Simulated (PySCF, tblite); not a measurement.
# C6H11N3Si: geometry, infrared bands and NMR shifts

Aim: predict the infrared bands and NMR shifts of C6H11N3Si (`C=Cc1cnn([SiH](C)C)n1`).

The runs use tblite 0.8.0 and PySCF 2.14.0, with density-fitted response routines of our own; the level of theory stands in each step. All values are computed, except where a source is named. Atoms are numbered from 0 throughout.

## 1. The starting structure

21 atoms, charge 0, multiplicity 1; geometry from: force field or distance geometry start.

Bonds of the start (Å): C0–C1 1.31, C1–C2 1.46, C2–C3 1.38, C3–N4 1.36, N4–N5 1.33, N5–Si6 1.78, Si6–C7 1.84, Si6–C8 1.88, N5–N9 1.33, N9–C2 1.38, C0–H10 1.08, C0–H11 1.09, C1–H12 1.09, C3–H13 1.10, Si6–H14 1.47, C7–H15 1.10, C7–H16 1.12, C7–H17 1.12, C8–H18 1.10, C8–H19 1.11, C8–H20 1.11.

## 2. Relaxing the molecule with GFN2-xTB

What the job is given:

```
{"job": {"kind": "relax", "xc": "GFN2-xTB", "basis": "xTB"}, "charge": 0, "multiplicity": 1}
C      3.381000     0.588200    -2.111500
C      3.302800     0.164700    -0.870900
C      2.065800     0.044200    -0.112000
C      1.882600    -0.384500     1.188200
N      0.543300    -0.317600     1.442800
N     -0.099200     0.134000     0.366200
Si    -1.865600     0.372600     0.298700
C     -2.683500    -1.008000    -0.603300
C     -2.479200     0.386600     2.073400
N      0.808300     0.357800    -0.574100
H      4.345400     0.638500    -2.584500
H      2.512000     0.893400    -2.687600
H      4.229100    -0.119200    -0.366200
H      2.662400    -0.727600     1.884600
H     -2.239800     1.655900    -0.311000
H     -2.171100    -1.271000    -1.534700
H     -3.707500    -0.662100    -0.913600
H     -2.869500    -1.920800     0.023500
H     -3.228600     1.171500     2.233900
H     -2.808200    -0.615000     2.410400
H     -1.589300     0.635400     2.688400
```

Command:

```bash
$ OMP_NUM_THREADS=1 python probes_run.py task.json out
```

One launch serves the whole session: the jobs run in the order shown.

The program printed:

```text
step      E/eV     max force
  0    -786.26614    3.456
  1    -786.62260    0.927
  2    -786.69182    0.859
  3    -786.72927    0.497
  4    -786.77414    0.566
  5    -786.80628    0.460
  6    -786.82421    0.418
  7    -786.84569    0.322
  8    -786.85892    0.294
  9    -786.86857    0.244
 10    -786.87507    0.233
 11    -786.88063    0.184
 12    -786.88441    0.135
 13    -786.88723    0.111
 14    -786.89000    0.121
 15    -786.89279    0.146
 16    -786.89522    0.116
 17    -786.89712    0.106
 18    -786.89871    0.088
 19    -786.90007    0.087
 20    -786.90103    0.073
 21    -786.90181    0.062
 22    -786.90276    0.078
 23    -786.90402    0.102
 24    -786.90532    0.099
 25    -786.90622    0.058
 26    -786.90676    0.049
 27    -786.90731    0.062
 28    -786.90817    0.099
 29    -786.90933    0.117
 30    -786.91046    0.082
 31    -786.91135    0.059
 32    -786.91216    0.079
 33    -786.91310    0.118
 34    -786.91417    0.115
 35    -786.91515    0.071
 36    -786.91602    0.075
 37    -786.91697    0.089
 38    -786.91806    0.105
 39    -786.91894    0.068
 40    -786.91943    0.043
 41    -786.91971    0.044
 42    -786.91999    0.062
 43    -786.92030    0.054
 44    -786.92054    0.035
 45    -786.92070    0.040
 46    -786.92087    0.043
 47    -786.92114    0.064
 48    -786.92153    0.066
 49    -786.92195    0.043
 50    -786.92229    0.039
 51    -786.92256    0.047
 52    -786.92284    0.053
 53    -786.92323    0.052
 54    -786.92377    0.064
 55    -786.92443    0.069
 56    -786.92507    0.056
 57    -786.92554    0.050
 58    -786.92582    0.038
 59    -786.92602    0.038
 60    -786.92624    0.035
 61    -786.92644    0.026
 62    -786.92663    0.038
 63    -786.92682    0.043
 64    -786.92705    0.041
 65    -786.92740    0.050
 66    -786.92798    0.050
 67    -786.92869    0.063
 68    -786.92926    0.059
 69    -786.92967    0.048
 70    -786.92992    0.039
 71    -786.93010    0.038
 72    -786.93025    0.031
 73    -786.93044    0.027
 74    -786.93058    0.028
 75    -786.93076    0.023
 76    -786.93090    0.031
 77    -786.93108    0.041
 78    -786.93126    0.041
 79    -786.93144    0.027
 80    -786.93158    0.022
 81    -786.93169    0.020
 82    -786.93179    0.021
 83    -786.93190    0.023
 84    -786.93200    0.027
 85    -786.93210    0.029
 86    -786.93225    0.030
 87    -786.93256    0.044
 88    -786.93300    0.051
 89    -786.93367    0.064
 90    -786.93440    0.067
 91    -786.93513    0.058
 92    -786.93565    0.060
 93    -786.93556    0.149
 94    -786.93646    0.045
 95    -786.93670    0.038
 96    -786.93705    0.033
 97    -786.93714    0.033
 98    -786.93735    0.021
 99    -786.93744    0.021
100    -786.93757    0.028
101    -786.93769    0.027
102    -786.93784    0.029
103    -786.93797    0.027
104    -786.93810    0.030
105    -786.93823    0.030
106    -786.93826    0.041
107    -786.93849    0.034
108    -786.93859    0.029
109    -786.93876    0.020
110    -786.93884    0.026
111    -786.93893    0.024
112    -786.93909    0.018
113    -786.93915    0.015
114    -786.93922    0.021
115    -786.93926    0.018
116    -786.93930    0.012
117    -786.93933    0.012
118    -786.93936    0.016
119    -786.93941    0.021
120    -786.93948    0.023
121    -786.93957    0.028
122    -786.93968    0.029
123    -786.93979    0.026
124    -786.93988    0.017
125    -786.93993    0.016
126    -786.93998    0.012
127    -786.94002    0.014
128    -786.94005    0.013
129    -786.94010    0.013
130    -786.94016    0.017
131    -786.94022    0.020
132    -786.94028    0.018
133    -786.94033    0.013
134    -786.94037    0.009
```

Relaxation path: (not every step is listed)

| step | energy from step 0 (eV) | largest force (eV/Å) |
| --- | --- | --- |
| 0 | 0.0000 | 3.4561 |
| 1 | -0.3565 | 0.9274 |
| 2 | -0.4257 | 0.8591 |
| 3 | -0.4631 | 0.4970 |
| 4 | -0.5080 | 0.5663 |
| 5 | -0.5401 | 0.4595 |
| 6 | -0.5581 | 0.4175 |
| 7 | -0.5796 | 0.3223 |
| 8 | -0.5928 | 0.2937 |
| 20 | -0.6349 | 0.0733 |
| 32 | -0.6460 | 0.0795 |
| 44 | -0.6544 | 0.0347 |
| 56 | -0.6589 | 0.0562 |
| 68 | -0.6631 | 0.0593 |
| 80 | -0.6654 | 0.0218 |
| 92 | -0.6695 | 0.0602 |
| 104 | -0.6720 | 0.0296 |
| 116 | -0.6732 | 0.0124 |
| 128 | -0.6739 | 0.0130 |
| 129 | -0.6740 | 0.0130 |
| 130 | -0.6740 | 0.0171 |
| 131 | -0.6741 | 0.0200 |
| 132 | -0.6741 | 0.0182 |
| 133 | -0.6742 | 0.0133 |
| 134 | -0.6742 | 0.0093 |

Distances of close pairs at the start and the end, largest changes first:

| bond | before (Å) | after (Å) | change (Å) |
| --- | --- | --- | --- |
| Si6–C7 | 1.841 | 1.898 | +0.058 |
| C3–N4 | 1.365 | 1.315 | -0.050 |
| C2–N9 | 1.376 | 1.330 | -0.046 |
| C7–H16 | 1.125 | 1.085 | -0.039 |
| C7–H17 | 1.123 | 1.087 | -0.035 |
| C2–C3 | 1.381 | 1.414 | +0.033 |
| C3–H13 | 1.100 | 1.071 | -0.030 |
| C8–H20 | 1.110 | 1.086 | -0.024 |

The end geometry stands in the next job.

## 3. Harmonic vibrations with GFN2-xTB

What the job is given:

```
{"job": {"kind": "ir", "xc": "GFN2-xTB", "basis": "xTB"}, "charge": 0, "multiplicity": 1}
C      3.216717     0.491811    -2.138661
C      3.171473     0.059508    -0.885181
C      1.959298     0.010104    -0.102096
C      1.804278    -0.398688     1.242622
N      0.533984    -0.286337     1.565154
N     -0.065494     0.168216     0.475161
Si    -1.809922     0.461457     0.351074
C     -2.533514    -0.916296    -0.736252
C     -2.440801     0.404828     2.134866
N      0.752841     0.356956    -0.540471
H      4.135637     0.520432    -2.698370
H      2.322219     0.830107    -2.632561
H      4.061035    -0.283615    -0.372761
H      2.539803    -0.746577     1.938424
H     -1.911782     1.777095    -0.288768
H     -2.045339    -0.941286    -1.706312
H     -3.595766    -0.768640    -0.903218
H     -2.404431    -1.894342    -0.278987
H     -3.518865     0.522564     2.177459
H     -2.185983    -0.541605     2.603519
H     -1.994309     1.191252     2.735929
```

The program printed:

```text
mode    cm-1     km/mol
  1     -12.5      0.10
  2      68.9      0.79
  3      83.9      0.65
  4      89.3      0.26
  5      91.2      0.44
  6     117.8      0.40
  7     149.6      0.75
  8     168.8      3.03
  9     204.7      8.77
 10     260.4      9.36
 11     274.2      6.09
 12     433.6     37.50
 13     464.3     11.38
 14     584.7      3.67
 15     597.4     91.12
 16     649.3     69.73
 17     664.4      7.01
 18     692.6      6.78
 19     712.2     63.87
 20     733.2      0.73
 21     768.4      2.95
 22     797.9      0.95
 23     826.3      4.63
 24     837.0    207.52
 25     837.4    128.13
 26     858.5    281.34
 27     889.2     12.46
 28     987.8      9.27
 29    1001.1      1.21
 30    1013.0     18.20
 31    1072.2     29.78
 32    1114.0      2.33
 33    1221.2    194.73
 34    1245.9    118.53
 35    1278.8      4.56
 36    1364.0      6.74
 37    1367.1     19.94
 38    1369.6     16.52
 39    1381.6      4.41
 40    1441.4     13.92
 41    1464.6      0.85
 42    1470.8      0.24
 43    1473.7      1.05
 44    1477.0      1.68
 45    1518.8     19.12
 46    1676.6      0.94
 47    2237.2    276.98
 48    3028.0     14.52
 49    3040.5     19.00
 50    3041.8     16.86
 51    3047.3      7.83
 52    3050.7      0.71
 53    3053.7     53.83
 54    3058.2     37.23
 55    3109.1     14.35
 56    3143.0     41.01
 57    3181.7     27.68
```

Hardware: 1 thread of Arm Neoverse V1, shared host.

Which atoms move in the most intense modes:

| cm⁻¹ | km/mol | atoms |
| --- | --- | --- |
| 597 | 91.1 | H14 82 % |
| 649 | 69.7 | H14 69 % |
| 837 | 207.5 | H20 26 %, Si6 26 %, C8 14 %, H15 11 % |
| 837 | 128.1 | H17 24 %, H15 19 %, H19 16 %, C7 11 % |
| 858 | 281.3 | H18 23 %, H16 19 %, Si6 11 % |
| 1221 | 194.7 | N5 62 %, N4 21 % |
| 1246 | 118.5 | N5 56 %, N9 31 % |
| 2237 | 277.0 | H14 97 % |

## 4. Chemical shifts: PBE0/pcSseg-1

Settings changed since step 3:

```diff
@@ -1,2 +1,2 @@
-{"job": {"kind": "ir", "xc": "GFN2-xTB", "basis": "xTB"}, "charge": 0, "multiplicity": 1}
+{"job": {"kind": "nmr", "xc": "PBE0", "basis": "pcSseg-1"}, "charge": 0, "multiplicity": 1}
 C      3.216717     0.491811    -2.138661
```

Level: GIAO PBE0/pcSseg-1 NMR shielding, non-relativistic, gas phase.

The program printed:

```text
coarse grid: 18152 points
cycle   1  E = -688.2184420291  dE =  1.531e+00  |g| = 5.782e-01  |ddm| = 4.313e+00
cycle   2  E = -688.1704030133  dE =  4.804e-02  |g| = 7.459e-01  |ddm| = 1.040e+00
cycle   3  E = -688.2943308352  dE = -1.239e-01  |g| = 1.621e-01  |ddm| = 6.371e-01
cycle   4  E = -688.2995872195  dE = -5.256e-03  |g| = 5.460e-02  |ddm| = 1.703e-01
cycle   5  E = -688.3002127152  dE = -6.255e-04  |g| = 1.736e-02  |ddm| = 5.182e-02
cycle   6  E = -688.3002778284  dE = -6.511e-05  |g| = 5.981e-03  |ddm| = 1.884e-02
cycle   7  E = -688.3002861916  dE = -8.363e-06  |g| = 1.466e-03  |ddm| = 5.884e-03
final grid: 171248 points
cycle   8  E = -688.3543999249  dE = -4.082e-05  |g| = 8.903e-03  |ddm| = 4.010e-02
cycle   9  E = -688.3543918012  dE =  8.124e-06  |g| = 1.080e-02  |ddm| = 1.630e-02
cycle  10  E = -688.3544185674  dE = -2.677e-05  |g| = 2.341e-03  |ddm| = 9.218e-03
cycle  11  E = -688.3544197826  dE = -1.215e-06  |g| = 4.027e-04  |ddm| = 2.090e-03
cycle  12  E = -688.3544198142  dE = -3.167e-08  |g| = 1.382e-04  |ddm| = 3.940e-04
cycle  13  E = -688.3544198183  dE = -4.103e-09  |g| = 4.784e-05  |ddm| = 1.347e-04
cycle  14  E = -688.3544198188  dE = -4.957e-10  |g| = 1.806e-05  |ddm| = 5.729e-05
converged SCF energy = -688.3544198188

GIAO shielding tensors (ppm)
atom      isotropic    diamagn.    paramagn.     s11        s22        s33       span
  0 C       62.639     253.400    -190.761    -49.161     66.748    170.330    219.491
  1 C       54.334     254.745    -200.410    -63.072     67.217    158.858    221.930
  2 C       32.652     258.766    -226.114    -36.269     15.697    118.529    154.798
  3 C       46.450     255.203    -208.753    -37.746     50.200    126.895    164.641
  4 N     -111.119     327.702    -438.821   -351.089   -159.683    177.417    528.506
  5 N      -16.736     333.325    -350.061   -118.334    -29.789     97.916    216.250
  6 Si     350.194     883.610    -533.417    320.062    348.346    382.174     62.112
  7 C      186.983     255.981     -68.997    179.930    187.494    193.527     13.596
  8 C      189.437     254.226     -64.788    182.824    191.693    193.795     10.971
  9 N      -98.869     330.082    -428.951   -339.137   -144.874    187.404    526.541
 10 H       26.011      26.026      -0.015     23.879     25.022     29.132      5.253
 11 H       24.781      32.949      -8.168     22.191     23.258     28.895      6.704
 12 H       24.828      29.750      -4.922     22.330     24.049     28.104      5.774
 13 H       24.118      33.235      -9.117     21.963     24.131     26.259      4.296
 14 H       26.159      31.278      -5.119     22.733     24.670     31.074      8.341
 15 H       30.909      33.467      -2.558     25.457     29.148     38.122     12.665
 16 H       31.588      28.999       2.589     27.115     28.532     39.116     12.000
 17 H       31.384      32.688      -1.304     27.278     29.498     37.375     10.097
 18 H       31.536      27.977       3.559     26.801     28.750     39.058     12.257
 19 H       30.485      31.807      -1.322     26.084     28.315     37.057     10.973
 20 H       30.907      31.007      -0.099     26.557     28.017     38.148     11.590
```

Wall time 64 s (1 thread of Arm Neoverse V1, shared host); peak memory 1.1 GiB.

Shifts follow as δ = σ(reference) − σ, with reference shieldings (ppm) from runs at the same level and on the same kind of geometry: 1H TMS 31.72, 13C TMS 186.9, 29Si TMS 349.2, 15N NH3 267.7. The references are single molecules in the gas phase, so shifts against H2O, NH3 or PH3 are not on the usual liquid scales. Atoms listed in one row are averaged.

| atoms | environment | σ (ppm) | δ (ppm) | δ scaled to CDCl3 |
| --- | --- | --- | --- | --- |
| C2 | substituted aromatic carbon next to a ring nitrogen | 32.7 | 154.3 | 148.7 |
| C3 | aromatic CH next to a ring nitrogen | 46.4 | 140.5 | 135.2 |
| C1 | alkene CH | 54.3 | 132.6 | 127.5 |
| C0 | terminal =CH2 carbon | 62.6 | 124.3 | 119.4 |
| C7, C8 | methyl carbon bonded to Si | 188.2 | -1.3 | -3.2 |
| H13 | hydrogen on an aromatic CH next to a ring nitrogen | 24.12 | 7.60 | 7.27 |
| H11 | hydrogen on a terminal =CH2 carbon | 24.78 | 6.94 | 6.64 |
| H12 | hydrogen on an alkene CH | 24.83 | 6.89 | 6.60 |
| H10 | hydrogen on a terminal =CH2 carbon | 26.01 | 5.71 | 5.48 |
| H14 | hydrogen on a silicon bonded to 2 C, N | 26.16 | 5.56 | – |
| H15, H16, H17, H18, H19, H20 | hydrogen on a methyl carbon bonded to Si | 31.13 | 0.58 | 0.65 |
| N4 | pyridine-type nitrogen of an azole | -111.1 | 378.8 | – |
| N9 | pyridine-type nitrogen of an azole | -98.9 | 366.6 | – |
| N5 | pyrrole-type ring nitrogen | -16.7 | 284.5 | – |
| Si6 | silicon bonded to 2 C, N, H | 350.2 | -1.0 | – |

The scaled column applies a straight-line fit of computed shieldings to shifts measured in CDCl3 (root-mean-square error 0.16 ppm for H, 1.9 ppm for C).

The run also stored atomic charges by several schemes (e):

| atoms | Mulliken | IAO | Hirshfeld | ESP fit |
| --- | --- | --- | --- | --- |
| C0 | -0.09 | -0.30 | -0.09 | -0.23 |
| C1 | -0.20 | -0.15 | -0.05 | -0.37 |
| C2 | 0.11 | 0.05 | 0.01 | 0.47 |
| C3 | 0.09 | -0.11 | -0.03 | -0.16 |
| N4 | -0.22 | -0.23 | -0.13 | -0.43 |
| N5 | -0.33 | -0.12 | 0.00 | 0.43 |
| Si6 | 0.94 | 1.06 | 0.43 | 0.74 |
| C7, C8 | -0.63 | -0.73 | -0.21 | -0.66 |
| N9 | -0.27 | -0.24 | -0.12 | -0.57 |

Mayer bond orders: C0–C1 1.94, C1–C2 1.04, C2–C3 1.25, C3–N4 1.54, N4–N5 1.21, N5–Si6 0.69, Si6–C7 0.97, Si6–C8 0.98, N5–N9 1.22, N9–C2 1.46.

Ring of atoms C2, C3, N4, N5, N9: NICS(0) -11.8, NICS(1) -12.9, NICS(1)zz -31.8 ppm.

## 5. Summary of results

```
                                 quantity                                   value
strongest single infrared mode (GFN2-xTB)                    858 cm⁻¹, 281 km/mol
             zero-point energy (GFN2-xTB)                          101.2 kcal/mol
   13C shifts against TMS (PBE0/pcSseg-1)    154.3, 140.5, 132.6, 124.3, -1.3 ppm
    1H shifts against TMS (PBE0/pcSseg-1)  7.60, 6.94, 6.89, 5.71, 5.56, 0.58 ppm
   15N shifts against NH3 (PBE0/pcSseg-1)                 378.8, 366.6, 284.5 ppm
  29Si shifts against TMS (PBE0/pcSseg-1)                                -1.0 ppm
```

What this shows: The optimisation took 134 steps and gained 0.674 eV; among the bonded pairs, Si6–C7 changed most, from 1.841 to 1.898 Å. The lowest mode is slightly imaginary (12i cm⁻¹), a soft motion within the noise of the Hessian, so the minimum is not strictly shown. The strongest single mode, at 858 cm⁻¹, is spread over many atoms; the largest shares are those of H18, H16. Unscaled tight-binding wavenumbers are off by several per cent, some by more. Its intensities can rank the bands wrongly. NICS(1)zz of -32 ppm above the planar ring from C2 marks a diatropic (aromatic) ring current.
